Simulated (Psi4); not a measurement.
**BP86/cc-pVTZ (Coulomb fitting set, sweep point 1) run of ZnHF (SMILES [F][ZnH])**

What is the vertical singlet–triplet gap of ZnHF at BP86/cc-pVTZ (Coulomb fitting set, sweep point 1)? 

Program for the calculation: Psi4 1.11.

2 further runs of the same task are left out: 2 that didn't finish.

## 1. The system as given

ZnHF: 3 atoms, total charge 0, spin state singlet. SMILES: `[F][ZnH]`. Geometry: a GFN2-xTB relaxation, a rough one for these elements and not checked as a minimum.

Bond lengths: F1–Zn2 1.666 Å, Zn2–H3 1.446 Å. Angles: F1–Zn2–H3 179.8°.

## 2. A single-point energy at BP86/cc-pVTZ (Coulomb fitting set, sweep point 1)

run.py reads:

```python
import psi4

psi4.set_memory(1600000000)
psi4.set_num_threads(1)
psi4.core.set_output_file('run.log', False)

mol = psi4.geometry("""
0 1
F     -1.269770     0.743230    -0.610620
Zn     0.059230    -0.032330     0.028750
H      1.210540    -0.710900     0.581870
symmetry c1
""")

psi4.set_options({
    'basis': 'cc-pVTZ',
    'puream': True,
    'scf_type': 'df',
    'dft_radial_points': 99,
    'dft_spherical_points': 590,
    'df_basis_scf': 'def2-universal-jfit',
})

result, w = psi4.energy('bp86', return_wfn=True)
print(f'bp86 energy: {result:.10f} Eh')
```

On the command line:

```sh
$ python run.py
```

run.log:

```text
[...]
  Running in c1 symmetry.
[...]
  Nuclear repulsion =   98.252244035252431
[...]
  Multiplicity = 1
[...]
  Nalpha       = 20
  Nbeta        = 20
[...]
    Number of basis functions: 112
[...]
   @DF-RKS iter   1: -1877.32597294242282    1.76329e-01   4.13326e-02 ADIIS/DIIS
[...]
   @DF-RKS iter  10: -1880.20256205254714   -5.74537e-08   4.46283e-07 DIIS
[...]
    Orbital Energies [Eh]
    ---------------------
    Doubly Occupied:
       1A   -345.824988     2A    -41.684179     3A    -36.749451
       4A    -36.749451     5A    -36.745169     6A    -24.226821
       7A     -4.651368     8A     -3.084971     9A     -3.084971
      10A     -3.081990    11A     -1.025030    12A     -0.485310
      13A     -0.454240    14A     -0.454240    15A     -0.445831
      16A     -0.445831    17A     -0.342300    18A     -0.313324
      19A     -0.311756    20A     -0.311745
[...]
  @DF-RKS Final Energy: -1880.20256205254714
   => Energetics <=
    Nuclear Repulsion Energy =             98.2522440352524313
    One-Electron Energy =               -2818.1087343014260114
    Two-Electron Energy =                 921.8970055054426211
    DFT Exchange-Correlation Energy =     -82.2430772918159789
    Empirical Dispersion Energy =           0.0000000000000000
    VV10 Nonlocal Energy =                  0.0000000000000000
    Total Energy =                      -1880.2025620525471368
[...]
 Multipole Moments:
 ------------------------------------------------------------------------------------
     Multipole            Electronic (a.u.)      Nuclear  (a.u.)        Total (a.u.)
 ------------------------------------------------------------------------------------
 L = 1.  Multiply by 2.5417464519 to convert [e a0] to [Debye]
 Dipole X            :         -0.8616230            1.4024684            0.5408453
 Dipole Y            :          0.4658369           -0.7490431           -0.2832062
 Dipole Z            :          0.0000000            0.0000000            0.0000000
 Magnitude           :                                                    0.6105075
[...]
```

On the terminal:

```text
bp86 energy: -1880.2025620525 Eh
```

Run time: 24 s. Hardware: 1 thread of Intel Xeon 6975P-C (Granite Rapids), shared host; peak memory 1.2 GiB.

## 3. The triplet at the same level

calc.py reads:

```python
import psi4

psi4.set_memory(1600000000)
psi4.set_num_threads(1)
psi4.core.set_output_file('fhzn.out', False)

molecule = psi4.geometry("""
0 3
F     -1.269770     0.743230    -0.610620
Zn     0.059230    -0.032330     0.028750
H      1.210540    -0.710900     0.581870
symmetry c1
""")

options = {'basis': 'cc-pVTZ', 'reference': 'uks', 'puream': True, 'scf_type': 'df', 'dft_radial_points': 99, 'dft_spherical_points': 590, 'df_basis_scf': 'def2-universal-jfit', 'maxiter': 150}
psi4.set_options(options)

e_tot, wfn = psi4.energy("BP86", molecule=molecule, return_wfn=True)
print('E =', round(e_tot, 9))
```

On the command line:

```sh
$ python calc.py
```

fhzn.out:

```text
[...]
  Running in c1 symmetry.
[...]
  Nuclear repulsion =   98.252244035252431
[...]
  Multiplicity = 3
[...]
  Nalpha       = 21
  Nbeta        = 19
[...]
    Number of basis functions: 112
[...]
   @DF-UKS iter   1: -1876.70908535759577    7.93217e-01   4.23386e-02 ADIIS/DIIS
[...]
   @DF-UKS iter 121: -1879.94308689490549   -4.08638e-08   8.16515e-07 DIIS
[...]
   @S^2 Observed:                2.002893725E+00
[...]
    Orbital Energies [Eh]
    ---------------------
    Alpha Occupied:
       1A   -345.856593     2A    -41.714024     3A    -36.779273
       4A    -36.776776     5A    -36.776665     6A    -24.272244
       7A     -4.686016     8A     -3.123072     9A     -3.117377
      10A     -3.115806    11A     -1.068757    12A     -0.540653
      13A     -0.493492    14A     -0.490392    15A     -0.477652
      16A     -0.477651    17A     -0.402725    18A     -0.383912
      19A     -0.359860    20A     -0.346497    21A     -0.088596
    Alpha Virtual:
      22A     -0.077406    23A     -0.076547    24A      0.018553
      25A      0.071525    26A      0.114600    27A      0.114801
[...]
  @DF-UKS Final Energy: -1879.94308689490549
   => Energetics <=
    Nuclear Repulsion Energy =             98.2522440352524313
    One-Electron Energy =               -2816.5511353907231751
    Two-Electron Energy =                 920.5445860052896023
    DFT Exchange-Correlation Energy =     -82.1887815447242076
    Empirical Dispersion Energy =           0.0000000000000000
    VV10 Nonlocal Energy =                  0.0000000000000000
    Total Energy =                      -1879.9430868949054911
[...]
 Multipole Moments:
 ------------------------------------------------------------------------------------
     Multipole            Electronic (a.u.)      Nuclear  (a.u.)        Total (a.u.)
 ------------------------------------------------------------------------------------
 L = 1.  Multiply by 2.5417464519 to convert [e a0] to [Debye]
 Dipole X            :         -0.5442972            1.4024684            0.8581712
 Dipole Y            :         -0.0429054           -0.7490431           -0.7919485
 Dipole Z            :          0.0000448            0.0000000            0.0000448
 Magnitude           :                                                    1.1677501
[...]
```

On the terminal:

```text
E = -1879.943086895
```

Run time: 77 s. Hardware: 1 thread of Intel Xeon 6975P-C (Granite Rapids), shared host; peak memory 1.2 GiB.

## 4. Outcome

Level: BP86/cc-pVTZ (Coulomb fitting set, sweep point 1).

```
                                        quantity           value
                           singlet: total energy  -1880.20256 Eh
                          singlet: dipole moment          1.55 D
                            singlet: HOMO energy        -8.48 eV
                            singlet: LUMO energy        -0.99 eV
                          singlet: HOMO–LUMO gap         7.49 eV
                           triplet: total energy  -1879.94309 Eh
                          triplet: dipole moment          2.97 D
     triplet: HOMO energy (highest over α and β)        -2.41 eV
                                   triplet: ⟨S²⟩           2.003
vertical energy of the triplet above the singlet        7.061 eV
```

What this shows: At this shape the triplet lies 7.06 eV (681 kJ/mol) above the singlet.
